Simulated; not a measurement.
# Pb2O: what a guessed cell relaxes into, part 2 of 3

Where does this trial cell of Pb2O go when cell and atoms are let free?

DFT PBE, scalar-relativistic, plane waves, PAW.

### Step 3. Rough relaxation on the coarse mesh

Input file input.yaml:

```yaml
crystal:
  lattice:
    - [2.73692615, -2.82297569, 0.0]
    - [2.73692615, 2.82297569, 0.0]
    - [0.0, 0.0, 5.1617889]
  atoms:
    - { symbol: Pb, position: [0.35729042, 0.15599247, 0.10712153] }
    - { symbol: Pb, position: [0.64270958, 0.84400753, 0.60712153] }
    - { symbol: Pb, position: [0.15599247, 0.35729042, 0.60712153] }
    - { symbol: Pb, position: [0.84400753, 0.64270958, 0.10712153] }
    - { symbol: O, position: [0.65607952, 0.34392048, 0.78564071] }
    - { symbol: O, position: [0.34392048, 0.65607952, 0.28564071] }
basis:
  ecutwfc: 420
kpoints:
  mp_grid: { grid: [4, 4, 4] }
hamiltonian:
  xc: pbe
scf:
  occupations: { method: gaussian, width: 0.1 }
  lower_state_search: "off"
output:
  forces: true
  stress: true
  eigenvalues: true
relax:
  adjacent_minimum: "off"
  f_tol: 0.04
  max_steps: 70
  cell: { stress_tol: 0.4 }
```

Started as:

```
$ dft run input.yaml --threads 1 --pin off --max-ram 2560MiB --backend cpu --events-out ev --progress --plain --runs-dir out
```

Standard output:

```text
Warning: RAYON_NUM_THREADS=1 ignored (pool sized by the plan → 1); use --threads N
Engine: dft, aarch64-unknown-linux-gnu
Pseudopotentials: kind: paw
Pseudopotential: Pb, paw, valence charge 14, recommended cutoff 420 eV (normal), Pb.paw
Pseudopotential: O, paw, valence charge 6, recommended cutoff 420 eV (normal), O.paw
Functional definition: PBE
  parameter kappa = 0.804
  parameter beta = 0.06672455060314922
  exchange = pbe_x(kappa = kappa, mu = beta*pi^2/3)
  correlation = pbe_c(beta = beta)
Crystal: 6 atoms, lattice volume = 79.763 Å³
Basis set: ecut = 420 eV, 1585 PW (Γ), exchange–correlation on 54×54×72 points (8 copies of the dense FFT grid, shifted against one another)
Bands: 41, of which v1, the nominal top of the filled ones, is band 34 counted from 1 (33 counted from 0)
Symmetry: 4 space group operations
Space group: Cmc21 (ITA 36), of the structure as read, at distance tolerance 4.3e-5 Å
k-points: 21 of 64 (time reversal used)
Non-local potential: Pb, projectors of the file, l = 0: 2, l = 1: 2, l = 2: 2, l = 3: 2
Non-local potential: O, projectors of the file, l = 0: 2, l = 1: 2, l = 2: 1
PAW form: soft (Blöchl's): semilocal exchange-correlation on the pseudo side does not see the compensation charge
PAW one-centre angular grid: Pb, 590 points (default); XC on 64 Gauss nodes
PAW one-centre angular grid: O, 110 points (default); XC on 64 Gauss nodes
Initial density: superposition of atomic densities (neutral atoms: chi_scale 0, normalization atom), corrected by the library's trained network
Initial wavefunctions: pseudopotential atomic-orbital guess
Functional: x = pbe(κ = 0.804, μ = 0.2195149727645171), c = pbe(β = 0.06672455060314922)
SCF iter   1: F=—  HF=-48742.656660 eV  |F-HF|=—  |Δ(HF+E_count)|=         —  Δρ=1.26e-2  dr2=1.34e-1  ethr=1.77e-3  ⟨swp⟩=11.6  Hψ=5356  notcnv=0  defer=2
preconditioner: auto → Resta (q_TF=auto, 2.657 Å⁻¹)  ε∞=4.5  [insulator: Δε(μ)=0.228 eV  Ē_g=18.305 eV  σ=0.100 eV  W_gap=0.75  n_scr=28 (ndim 8)  ℏωp=34.3 eV  f_vac=0.000  D(μ)=0.66/eV (n_scr^D=2)  ε∞_Penn≈4.5]
SCF iter   2: F=—  HF=-48742.633154 eV  |F-HF|=—  |Δ(HF+E_count)|=   2.35e-2  Δρ=5.72e-3  dr2=2.96e-2  ethr=1.98e-4  ⟨swp⟩=2.0  Hψ=1258  notcnv=0  defer=16
SCF iter   3: F=—  HF=-48742.629074 eV  |F-HF|=—  |Δ(HF+E_count)|=   4.08e-3  Δρ=1.44e-3  dr2=9.20e-4  ethr=4.35e-5  ⟨swp⟩=2.5  Hψ=1430  notcnv=0  defer=16
SCF iter   4: F=—  HF=-48742.629186 eV  |F-HF|=—  |Δ(HF+E_count)|=   1.12e-4  Δρ=4.89e-4  dr2=1.24e-4  ethr=1.35e-6  ⟨swp⟩=3.0  Hψ=1660  notcnv=0  defer=16
SCF iter   5: F=—  HF=-48742.629166 eV  |F-HF|=—  |Δ(HF+E_count)|=   2.08e-5  Δρ=1.07e-4  dr2=7.47e-6  ethr=1.82e-7  ⟨swp⟩=2.9  Hψ=1626  notcnv=0  defer=16
SCF iter   6: F=—  HF=-48742.629199 eV  |F-HF|=—  |Δ(HF+E_count)|=   3.31e-5  Δρ=2.13e-5  dr2=3.38e-7  ethr=1.10e-8  ⟨swp⟩=3.0  Hψ=1216  notcnv=0  defer=16
SCF iter   7: F=-48742.629199 eV  HF=-48742.629199 eV  |F-HF|=1.13e-9  |Δ(HF+E_count)|=   6.64e-8  Δρ=2.71e-6  dr2=3.72e-9  ethr=1.47e-10  ⟨swp⟩=14.9  Hψ=5225  notcnv=0
SCF 1 converged in 7 iterations: F = -48742.629199 eV  dr2 = 3.72e-9
relax step   1: F+E_penalty+E_count = -48742.62919864 eV  Δ(F+E_penalty+E_count) = +0.000e0 eV  max|allowed force component| = 2.780e0 eV/Å  Δτ_max = 0.0000 Å  P = +130.601 GPa  Ω = 79.763 Å³  (7 SCF iters, dr2 threshold 1.00e-7 eV, accepted)
Crystal: 6 atoms, lattice volume = 90.804 Å³
Basis set: ecut = 420 eV, 1773 PW (Γ), exchange–correlation on 54×54×72 points (8 copies of the dense FFT grid, shifted against one another)
Initial density: handed on by an earlier stage of this run
Initial wavefunctions: those handed on with the density
iter 1 solved again at ethr=5.04e-4 eV; its pass at ethr=3.10e-3 eV (dr2=3.43e-1 eV) is discarded
SCF iter   1: F=—  HF=-48749.750989 eV  |F-HF|=—  |Δ(HF+E_count)|=         —  Δρ=2.26e-2  dr2=3.50e-1  ethr=5.04e-4  ⟨swp⟩=1.4  Hψ=6135  notcnv=0
preconditioner: auto → Resta (q_TF=auto, 2.600 Å⁻¹)  ε∞=4.4  [insulator: Δε(μ)=0.218 eV  Ē_g=17.383 eV  σ=0.100 eV  W_gap=0.51  n_scr=28 (ndim 8)  ℏωp=32.1 eV  f_vac=0.000  D(μ)=0.58/eV (n_scr^D=0)  ε∞_Penn≈4.4]
SCF iter   2: F=—  HF=-48749.685870 eV  |F-HF|=—  |Δ(HF+E_count)|=   6.51e-2  Δρ=8.58e-3  dr2=5.45e-2  ethr=5.04e-4  ⟨swp⟩=2.0  Hψ=1159  notcnv=0
SCF iter   3: F=—  HF=-48749.678393 eV  |F-HF|=—  |Δ(HF+E_count)|=   7.48e-3  Δρ=1.68e-3  dr2=1.42e-3  ethr=8.01e-5  ⟨swp⟩=2.0  Hψ=1672  notcnv=0
SCF iter   4: F=—  HF=-48749.678782 eV  |F-HF|=—  |Δ(HF+E_count)|=   3.89e-4  Δρ=6.16e-4  dr2=2.07e-4  ethr=2.08e-6  ⟨swp⟩=2.8  Hψ=1201  notcnv=0
SCF iter   5: F=—  HF=-48749.678703 eV  |F-HF|=—  |Δ(HF+E_count)|=   7.90e-5  Δρ=6.19e-5  dr2=3.76e-6  ethr=3.05e-7  ⟨swp⟩=2.2  Hψ=1582  notcnv=0
SCF iter   6: F=-48749.678703 eV  HF=-48749.678703 eV  |F-HF|=1.74e-7  |Δ(HF+E_count)|=   3.15e-7  Δρ=1.96e-5  dr2=3.26e-7  ethr=8.82e-10  ⟨swp⟩=11.5  Hψ=4713  notcnv=0
SCF 2 converged in 6 iterations: F = -48749.678703 eV  dr2 = 3.26e-7
relax step   2: F+E_penalty+E_count = -48749.67870299 eV  Δ(F+E_penalty+E_count) = -7.050e0 eV  max|allowed force component| = 1.059e0 eV/Å  Δτ_max = 0.0235 Å  P = +73.168 GPa  Ω = 90.804 Å³  energy of the carried Pulay correction = -1.925e-2 eV  (6 SCF iters, dr2 threshold 6.00e-7 eV, accepted)
Crystal: 6 atoms, lattice volume = 102.220 Å³
Basis set: ecut = 420 eV, 1999 PW (Γ), exchange–correlation on 54×54×72 points (8 copies of the dense FFT grid, shifted against one another)
iter 1 solved again at ethr=2.49e-4 eV; its pass at ethr=3.10e-3 eV (dr2=1.69e-1 eV) is discarded
SCF iter   1: F=—  HF=-48753.670037 eV  |F-HF|=—  |Δ(HF+E_count)|=         —  Δρ=1.50e-2  dr2=1.73e-1  ethr=2.49e-4  ⟨swp⟩=1.4  Hψ=5853  notcnv=0
preconditioner: auto → Resta (q_TF=auto, 2.549 Å⁻¹)  ε∞=4.3  [insulator: Δε(μ)=0.161 eV  Ē_g=16.652 eV  σ=0.100 eV  W_gap=0.63  n_scr=28 (ndim 8)  ℏωp=30.3 eV  f_vac=0.000  D(μ)=0.85/eV (n_scr^D=2)  ε∞_Penn≈4.3]
SCF iter   2: F=—  HF=-48753.639829 eV  |F-HF|=—  |Δ(HF+E_count)|=   3.02e-2  Δρ=5.74e-3  dr2=2.79e-2  ethr=2.49e-4  ⟨swp⟩=2.1  Hψ=1133  notcnv=0
SCF iter   3: F=—  HF=-48753.636862 eV  |F-HF|=—  |Δ(HF+E_count)|=   2.97e-3  Δρ=1.09e-3  dr2=8.64e-4  ethr=4.10e-5  ⟨swp⟩=2.0  Hψ=1572  notcnv=0
SCF iter   4: F=—  HF=-48753.637215 eV  |F-HF|=—  |Δ(HF+E_count)|=   3.53e-4  Δρ=2.84e-4  dr2=5.66e-5  ethr=1.27e-6  ⟨swp⟩=2.0  Hψ=1112  notcnv=0
SCF iter   5: F=—  HF=-48753.636910 eV  |F-HF|=—  |Δ(HF+E_count)|=   3.05e-4  Δρ=4.38e-5  dr2=2.08e-6  ethr=8.32e-8  ⟨swp⟩=2.0  Hψ=1584  notcnv=0
SCF iter   6: F=-48753.636911 eV  HF=-48753.636911 eV  |F-HF|=1.99e-8  |Δ(HF+E_count)|=   1.00e-6  Δρ=1.13e-5  dr2=1.28e-7  ethr=8.82e-10  ⟨swp⟩=9.5  Hψ=4439  notcnv=0
SCF 3 converged in 6 iterations: F = -48753.636911 eV  dr2 = 1.28e-7
relax step   3: F+E_penalty+E_count = -48753.63691092 eV  Δ(F+E_penalty+E_count) = -3.958e0 eV  max|allowed force component| = 4.565e-1 eV/Å  Δτ_max = 0.0164 Å  P = +39.107 GPa  Ω = 102.220 Å³  energy of the carried Pulay correction = -3.672e-2 eV  (6 SCF iters, dr2 threshold 6.00e-7 eV, accepted)
[... from here on, the SCF cycles and remarks between the steps are left out ...]
relax step   4: F+E_penalty+E_count = -48755.75307660 eV  Δ(F+E_penalty+E_count) = -2.116e0 eV  max|allowed force component| = 3.776e-1 eV/Å  Δτ_max = 0.0289 Å  P = +16.742 GPa  Ω = 114.385 Å³  energy of the carried Pulay correction = -5.312e-2 eV  (7 SCF iters, dr2 threshold 6.00e-7 eV, accepted)
relax step   5: F+E_penalty+E_count = -48756.54004188 eV  Δ(F+E_penalty+E_count) = -7.870e-1 eV  max|allowed force component| = 3.063e-1 eV/Å  Δτ_max = 0.1675 Å  P = +1.486 GPa  Ω = 126.500 Å³  energy of the carried Pulay correction = -6.758e-2 eV  (7 SCF iters, dr2 threshold 6.00e-7 eV, accepted)
relax step   6: F+E_penalty+E_count = -48756.60770936 eV  Δ(F+E_penalty+E_count) = -6.767e-2 eV  max|allowed force component| = 2.651e-1 eV/Å  Δτ_max = 0.1322 Å  P = +0.332 GPa  Ω = 127.223 Å³  energy of the carried Pulay correction = -6.839e-2 eV  (6 SCF iters, dr2 threshold 6.00e-7 eV, accepted)
relax step   7: F+E_penalty+E_count = -48756.68738658 eV  Δ(F+E_penalty+E_count) = -7.968e-2 eV  max|allowed force component| = 3.937e-1 eV/Å  Δτ_max = 0.1519 Å  P = -1.775 GPa  Ω = 128.326 Å³  energy of the carried Pulay correction = -6.962e-2 eV  (7 SCF iters, dr2 threshold 6.00e-7 eV, accepted)
relax step   8: F+E_penalty+E_count = -48756.82207494 eV  Δ(F+E_penalty+E_count) = -1.347e-1 eV  max|allowed force component| = 1.755e-1 eV/Å  Δτ_max = 0.2000 Å  P = -0.238 GPa  Ω = 126.805 Å³  energy of the carried Pulay correction = -6.792e-2 eV  (6 SCF iters, dr2 threshold 6.00e-7 eV, accepted)
relax step   9: F+E_penalty+E_count = -48756.85057977 eV  Δ(F+E_penalty+E_count) = -2.850e-2 eV  max|allowed force component| = 1.041e-1 eV/Å  Δτ_max = 0.1042 Å  P = +1.106 GPa  Ω = 126.625 Å³  energy of the carried Pulay correction = -6.772e-2 eV  (6 SCF iters, dr2 threshold 6.00e-7 eV, accepted)
relax step  10: F+E_penalty+E_count = -48756.86599917 eV  Δ(F+E_penalty+E_count) = -1.542e-2 eV  max|allowed force component| = 2.127e-2 eV/Å  Δτ_max = 0.1345 Å  P = -0.519 GPa  Ω = 127.818 Å³  energy of the carried Pulay correction = -6.905e-2 eV  (6 SCF iters, dr2 threshold 6.00e-7 eV, accepted)
relax step  11: F+E_penalty+E_count = -48756.86748983 eV  Δ(F+E_penalty+E_count) = -1.491e-3 eV  max|allowed force component| = 5.072e-3 eV/Å  Δτ_max = 0.0063 Å  P = +0.049 GPa  Ω = 127.297 Å³  energy of the carried Pulay correction = -6.847e-2 eV  (6 SCF iters, dr2 threshold 6.00e-7 eV, accepted)
relax step  12: F+E_penalty+E_count = -48757.72258346 eV  Δ(F+E_penalty+E_count) = -8.551e-1 eV  max|allowed force component| = 5.604e-2 eV/Å  Δτ_max = 0.0000 Å  P = +7.496 GPa  Ω = 127.297 Å³  stress off target by 9.71e0 GPa  SCF on the basis re-selected at this cell (its energy is not comparable with the rows above)  (7 SCF iters)
relax step  13: F+E_penalty+E_count = -48758.06284534 eV  Δ(F+E_penalty+E_count) = -3.403e-1 eV  max|allowed force component| = 3.174e-2 eV/Å  Δτ_max = 0.0894 Å  P = +2.768 GPa  Ω = 137.997 Å³  energy of the carried Pulay correction = -1.831e-2 eV  (6 SCF iters, dr2 threshold 6.00e-7 eV, accepted)
relax step  14: F+E_penalty+E_count = -48758.11193107 eV  Δ(F+E_penalty+E_count) = -4.909e-2 eV  max|allowed force component| = 1.328e-1 eV/Å  Δτ_max = 0.1029 Å  P = +0.345 GPa  Ω = 149.224 Å³  energy of the carried Pulay correction = -4.786e-2 eV  (7 SCF iters, dr2 threshold 6.00e-7 eV, accepted)
relax step  15: F+E_penalty+E_count = -48758.11280282 eV  Δ(F+E_penalty+E_count) = -8.717e-4 eV  max|allowed force component| = 1.846e-1 eV/Å  Δτ_max = 0.0424 Å  P = -0.738 GPa  Ω = 150.760 Å³  energy of the carried Pulay correction = -5.190e-2 eV  (6 SCF iters, dr2 threshold 6.00e-7 eV, accepted)
relax step  16: F+E_penalty+E_count = -48758.11695664 eV  Δ(F+E_penalty+E_count) = -4.154e-3 eV  max|allowed force component| = 5.861e-2 eV/Å  Δτ_max = 0.0297 Å  P = -0.551 GPa  Ω = 151.036 Å³  energy of the carried Pulay correction = -5.274e-2 eV  (6 SCF iters, dr2 threshold 6.00e-7 eV, accepted)
relax step  17: F+E_penalty+E_count = -48758.11745418 eV  Δ(F+E_penalty+E_count) = -4.975e-4 eV  max|allowed force component| = 1.060e-2 eV/Å  Δτ_max = 0.0219 Å  P = -0.356 GPa  Ω = 151.802 Å³  energy of the carried Pulay correction = -5.447e-2 eV  (6 SCF iters, dr2 threshold 6.00e-7 eV, accepted)
relax step  18: F+E_penalty+E_count = -48758.12477663 eV  Δ(F+E_penalty+E_count) = -7.322e-3 eV  max|allowed force component| = 1.240e-2 eV/Å  Δτ_max = 0.0138 Å  P = -0.109 GPa  Ω = 150.098 Å³  energy of the carried Pulay correction = -5.016e-2 eV  (6 SCF iters, dr2 threshold 6.00e-7 eV, accepted)
relax step  19: F+E_penalty+E_count = -48758.18858030 eV  Δ(F+E_penalty+E_count) = -6.380e-2 eV  max|allowed force component| = 1.243e-2 eV/Å  Δτ_max = 0.0000 Å  P = +0.210 GPa  Ω = 150.098 Å³  stress off target by 4.02e-1 GPa  SCF on the basis re-selected at this cell (its energy is not comparable with the rows above)  (6 SCF iters)
relax step  20: F+E_penalty+E_count = -48758.19003762 eV  Δ(F+E_penalty+E_count) = -1.457e-3 eV  max|allowed force component| = 4.046e-3 eV/Å  Δτ_max = 0.0150 Å  P = +0.069 GPa  Ω = 151.700 Å³  energy of the carried Pulay correction = -1.726e-3 eV  (6 SCF iters, dr2 threshold 4.04e-7 eV, accepted)
iter 1 solved again at ethr=1.55e-8 eV; its pass at ethr=3.10e-3 eV (dr2=1.06e-5 eV) is discarded
SCF iter   1: F=—  HF=-48758.191804 eV  |F-HF|=—  |Δ(HF+E_count)|=         —  Δρ=6.60e-5  dr2=7.87e-7  ethr=1.55e-8  ⟨swp⟩=4.1  Hψ=6793  notcnv=0
preconditioner: auto → Resta (q_TF=auto, 2.387 Å⁻¹)  ε∞=3.7  [insulator: Δε(μ)=0.167 eV  Ē_g=15.261 eV  σ=0.100 eV  W_gap=0.71  n_scr=36 (ndim 8)  ℏωp=24.9 eV  f_vac=0.008  D(μ)=1.75/eV (n_scr^D=6)  ε∞_Penn≈3.7]
SCF iter   2: F=—  HF=-48758.191794 eV  |F-HF|=—  |Δ(HF+E_count)|=   1.01e-5  Δρ=3.20e-5  dr2=1.30e-7  ethr=1.16e-9  ⟨swp⟩=2.0  Hψ=1565  notcnv=0
SCF iter   3: F=—  HF=-48758.191806 eV  |F-HF|=—  |Δ(HF+E_count)|=   1.20e-5  Δρ=4.92e-6  dr2=4.25e-9  ethr=1.91e-10  ⟨swp⟩=2.0  Hψ=1573  notcnv=0
iter 4 did not close the SCF: its close was put off for the readings that it lacked (scf_convergence_deferred on its scf_iter line)
SCF iter   4: F=-48758.191806 eV  HF=-48758.191806 eV  |F-HF|=1.38e-10  |Δ(HF+E_count)|=   2.37e-7  Δρ=2.62e-7  dr2=7.58e-11  ethr=6.25e-12  ⟨swp⟩=2.0  Hψ=1575  notcnv=0
iter 5 did not close the SCF: its close was put off for the readings that it lacked (scf_convergence_deferred on its scf_iter line)
SCF iter   5: F=-48758.191806 eV  HF=-48758.191806 eV  |F-HF|=2.18e-11  |Δ(HF+E_count)|=  1.16e-10  Δρ=5.23e-8  dr2=7.03e-12  ethr=1.00e-12  ⟨swp⟩=1.0  Hψ=861  notcnv=0
iter 6 did not close the SCF: its close was put off for the readings that it lacked (scf_convergence_deferred on its scf_iter line)
SCF iter   6: F=-48758.191806 eV  HF=-48758.191806 eV  |F-HF|=7.28e-12  |Δ(HF+E_count)|=  3.64e-11  Δρ=1.32e-8  dr2=3.49e-13  ethr=1.00e-12  ⟨swp⟩=1.0  Hψ=861  notcnv=0
iter 7 did not close the SCF: its close was put off for the readings that it lacked (scf_convergence_deferred on its scf_iter line)
SCF iter   7: F=-48758.191806 eV  HF=-48758.191806 eV  |F-HF|=1.46e-11  |Δ(HF+E_count)|=  1.46e-11  Δρ=3.40e-9  dr2=1.89e-14  ethr=1.00e-12  ⟨swp⟩=1.0  Hψ=861  notcnv=0
SCF iter   8: F=-48758.191806 eV  HF=-48758.191806 eV  |F-HF|=3.64e-11  |Δ(HF+E_count)|=  4.37e-11  Δρ=6.48e-10  dr2=9.70e-16  ethr=1.00e-12  ⟨swp⟩=2.3  Hψ=2179  notcnv=0
SCF 21 converged in 8 iterations: F = -48758.191806 eV  dr2 = 9.70e-16
relax step  21: F+E_penalty+E_count = -48758.19180600 eV  Δ(F+E_penalty+E_count) = -1.768e-3 eV  max|allowed force component| = 4.101e-3 eV/Å  Δτ_max = 0.0000 Å  P = +0.072 GPa  Ω = 151.700 Å³  stress off target by 1.35e-1 GPa  SCF on the basis re-selected at this cell (its energy is not comparable with the rows above)  (8 SCF iters)
basis re-selected at this cell: Δ(F+E_penalty+E_count) = -1.768e-3 eV, ΔP = +0.003 GPa vs the last step (what re-selecting the basis moved, of the pressure what is left beyond the Pulay correction that the steps carried, after the strain that the cell walked since its last selection, with what the two solves' SCF thresholds leave and, on support functions, any second-order correction that the steps lacked; it is no measure of the basis error at this ecutwfc). This SCF's stress stands 1.35e-1 GPa from its target on what of the cell is left free (relax.cell.stress_tol is 4.00e-1 GPa) and its largest allowed force component is 4.10e-3 eV/Å (relax.f_tol is 4.00e-2 eV/Å): within both
SCF converged after 8 iterations
Free energy (F): -48758.191806 eV
Harris-Foulkes:  -48758.191806 eV  (|F-HF|=3.64e-11)
Internal energy: -48758.183054 eV  (E = F + TS)
E sigma→0 (E₀):  -48758.187430 eV
Entropy (-TS):   -0.008752 eV (-1.459 meV/atom)
Fermi energy:    9.096812 eV
--- Per-component energies (eV) ---
  E_band       = -251.665803
  E_kinetic    = 1499.503967
  E_local      = -5432.210491  (includes V_loc(G=0)·N_el)
  E_nonlocal   = 1496.622842
  E_hartree    = 2154.791861
  E_xc         = -1028.386171
  E_vxc        = -715.125446  (∫ρ·V_xc dr)
  E_paw        = -41938.161464  (= ΣΔE_a)
  E_vpaw       = -1410.045275  (= ΣTr[D̂ρ^β])
  E_aug_tail   = 0.004878  (compensation charges beyond the density's cutoff)
  E_ewald      = -5510.348475
  E_smearing   = -0.008752  (= −TS)
  E_closure    = 0.000000  (closes the sum)
  Σ components = -48758.191806   (vs F -48758.191806, Δ=0.00e0)
--- Forces (eV/Å), atoms counted from 1 ---
  atom   1  Pb     0.00410139     0.00205319     0.00027037
  atom   2  Pb    -0.00410139    -0.00205319     0.00027037
  atom   3  Pb     0.00410139    -0.00205319     0.00027037
  atom   4  Pb    -0.00410139     0.00205319     0.00027037
  atom   5  O      0.00000000    -0.00046156    -0.00054074
  atom   6  O      0.00000000     0.00046156    -0.00054074
  max |Σ_I F_I| component: 1.17e-8 eV/Å
--- Stress (GPa, compression-positive) ---
        0.134669       0.000000       0.000000
        0.000000       0.050886       0.000000
        0.000000       0.000000       0.029359
  P = ⅓ Tr σ = 0.0716 GPa (0.716 kbar)
--- Band table (eV; the first three rows and the last of 21) ---
  k-point 0: bands = ["-9.5732", "-9.5517", "-8.3022", "-8.2449", "-8.1807", "-8.1361", "-8.1225", "-8.1039", "-8.0913", "-8.0715", "-8.0435", "-8.0269", "-8.0055", "-7.9320", "-7.9226", "-7.9055", "-7.8881", "-7.8832", "-7.8397", "-7.7950", "-7.7812", "-7.0829", "-0.5661", "-0.1635", "0.9369", "3.0309", "4.7393", "5.2788", "5.8968", "6.0715", "6.5738", "6.5852", "6.7162", "7.4232", "8.5759", "9.8064", "11.9734", "12.2713", "12.2836", "13.6851", "13.6994"]
  k-point 1: bands = ["-9.5682", "-9.5534", "-8.2914", "-8.2316", "-8.1969", "-8.1890", "-8.1497", "-8.1300", "-8.0751", "-8.0710", "-8.0630", "-7.9739", "-7.9641", "-7.9626", "-7.9140", "-7.9063", "-7.9010", "-7.8698", "-7.7916", "-7.7772", "-7.7226", "-7.2010", "-0.4788", "-0.1746", "1.1502", "2.5712", "4.8568", "4.9867", "5.4925", "6.0321", "6.3537", "6.4574", "7.7515", "8.1175", "8.2139", "10.3295", "12.0619", "12.2103", "12.7697", "13.5029", "13.9285"]
  k-point 2: bands = ["-9.5592", "-9.5592", "-8.2609", "-8.2609", "-8.2025", "-8.2025", "-8.1553", "-8.1553", "-8.0926", "-8.0926", "-8.0206", "-8.0206", "-7.9243", "-7.9243", "-7.9097", "-7.9097", "-7.8869", "-7.8869", "-7.7812", "-7.7812", "-7.4681", "-7.4681", "-0.2906", "-0.2906", "1.7551", "1.7551", "4.8836", "4.8836", "5.6505", "5.6505", "6.2197", "6.2197", "8.0214", "8.0214", "10.5780", "10.5780", "11.3511", "11.3511", "12.6799", "12.6799", "14.2391"]
  k-point 20: bands = ["-9.5676", "-9.5676", "-8.2392", "-8.2392", "-8.2248", "-8.2248", "-8.0666", "-8.0666", "-8.0658", "-8.0658", "-8.0176", "-8.0176", "-7.9787", "-7.9787", "-7.9715", "-7.9715", "-7.8921", "-7.8921", "-7.8427", "-7.8427", "-7.2906", "-7.2906", "-0.1983", "-0.1983", "1.4739", "1.4739", "4.9234", "4.9234", "4.9693", "4.9693", "6.1375", "6.1375", "7.8470", "7.8470", "9.9371", "9.9371", "11.2232", "11.2232", "12.8556", "12.8556", "15.3775"]
--- Relaxed structure (18 steps of the walk, 18 accepted, 3 SCFs on fresh bases) ---
  F+E_penalty+E_count = -48758.19180600 eV   max|allowed force component| = 4.101e-3 eV/Å   (the final SCF, on the basis selected at the relaxed cell)
  cell:  # Å, volume = 151.6998 Å³
    - [3.6489737807492033, -3.2962873990397337, 0.0]
    - [3.6489737807492033, 3.2962873990397337, 0.0]
    - [0.0, 0.0, 6.306074266999354]
  atoms:
    - { symbol: Pb, position: [0.3527010642402863, 0.174209729087962, 0.08326395219589672] }
    - { symbol: Pb, position: [0.6472989357597136, 0.8257902709120379, 0.5832639521958968] }
    - { symbol: Pb, position: [0.174209729087962, 0.3527010642402863, 0.5832639521958968] }
    - { symbol: Pb, position: [0.8257902709120379, 0.6472989357597136, 0.08326395219589672] }
    - { symbol: O, position: [0.4998769261966547, 0.5001230738033453, 0.8333558656082067] }
    - { symbol: O, position: [0.5001230738033453, 0.4998769261966547, 0.3333558656082067] }
```

Run time: 4 min. Hardware: 1 thread of Arm Neoverse V1, shared host; peak memory 0.4 GiB.

The steps of the relaxation:

```csv
step,E - E(step 1) (eV/cell),largest force component (eV/Å),pressure (GPa),volume (Å³)
1,0.0000,2.7796,130.60,79.76
2,-7.0495,1.0587,73.17,90.80
3,-11.0077,0.4565,39.11,102.22
4,-13.1239,0.3776,16.74,114.38
5,-13.9108,0.3063,1.49,126.50
6,-13.9785,0.2651,0.33,127.22
7,-14.0582,0.3937,-1.78,128.33
8,-14.1929,0.1755,-0.24,126.80
9,-14.2214,0.1041,1.11,126.63
10,-14.2368,0.0213,-0.52,127.82
11,-14.2383,0.0051,0.05,127.30
12,-15.0934,0.0560,7.50,127.30
13,-15.4336,0.0317,2.77,138.00
14,-15.4827,0.1328,0.35,149.22
15,-15.4836,0.1846,-0.74,150.76
16,-15.4878,0.0586,-0.55,151.04
17,-15.4883,0.0106,-0.36,151.80
18,-15.4956,0.0124,-0.11,150.10
19,-15.5594,0.0124,0.21,150.10
20,-15.5608,0.0040,0.07,151.70
21,-15.5626,0.0041,0.07,151.70
```

Step 1 is the start. Steps 12, 19, 21 each repeat the geometry before them on a plane-wave basis chosen anew, so the energy can jump there without any move.

Lengths and angles in the start's conventional setting:

|  | before | after | change |
| --- | --- | --- | --- |
| a (Å) | 5.474 | 7.298 | +33.3 % |
| b (Å) | 5.646 | 6.593 | +16.8 % |
| c (Å) | 5.162 | 6.306 | +22.2 % |
| volume (Å³/atom) | 13.29 | 25.28 | +90.2 % |
| shortest distance (Å) | 2.151 | 2.411 | +12.1 % |
| space group (0.01 Å) | Cmc2_1 | Cmcm | changed |

Forces and stress were held to the start's 4 operations: a distortion of lower symmetry was not tested.

(Part 2 of 3 ends here.)
